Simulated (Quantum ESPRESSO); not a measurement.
**IrRu under changes of volume**

One of the cells (14.828 Å³/atom); the others are scaled copies at fixed shape and fractional positions:

```xyz
2
Lattice="2.7577 0.0000 0.0000 0.0000 2.7577 0.0000 0.0000 0.0000 3.8997" Properties=species:S:1:pos:R:3 pbc="T T T"
Ru    0.0000    0.0000    0.0000
Ir    1.3788    1.3788    1.9499
```

The cell was built by a generator and needn't be a form met in nature.

| Property | Result |
| --- | --- |
| Program | Quantum ESPRESSO 7.5 |
| Functional | PBEsol |
| Potentials or basis | PseudoDojo 0.4.1 SR PBE standard |
| Cutoff | 1143 eV |
| Density cutoff | 4572 eV |
| k mesh | 10 × 10 × 7 |
| Occupations | fermi-dirac, width 0.05 eV |
| Spin | no spin polarisation |

```tsv
volume (Å³/atom)	energy over the lowest point (meV/atom)	pressure (GPa)
13.939	0.00	-6.3
14.235	18.07	-13.0
14.532	?	?
14.828	87.74	-24.1
15.125	136.64	-28.6
15.422	193.37	-32.5
15.718	256.90	-36.0
```

Task: What does the run at 14.532 Å³/atom give?

Result: Energy over the lowest point 47.79 meV/atom; pressure -18.9 GPa.

Worked out: A Birch-Murnaghan fit of order 3 (a polynomial in V^(-2/3)) to the other rows has its minimum at 13.69 Å³/atom, just outside them, with B0 = V·E''(V) = 366 GPa and B' = 4.9 at fixed shape and positions, which overstates the stiffness. It gives 47.87 meV/atom at 14.532 Å³/atom, against the run's 47.79, and -dE/dV = -18.9 GPa, against -18.9.

Energies are extrapolated to zero smearing.

Caveats: the potentials were made for another functional, which shifts forces and pressure; the cell as given lies far from equilibrium (some runs).

Run times: 7 timed runs behind this (PBEsol single point; inputs of 2 atoms) needed 53 to 70 s of wall time each (median 55 s), on one thread of Intel Xeon at 2.7 GHz. Launch command: `OMP_NUM_THREADS=1 pw.x -in pw.in > pw.out`. The hosts were shared with other jobs.
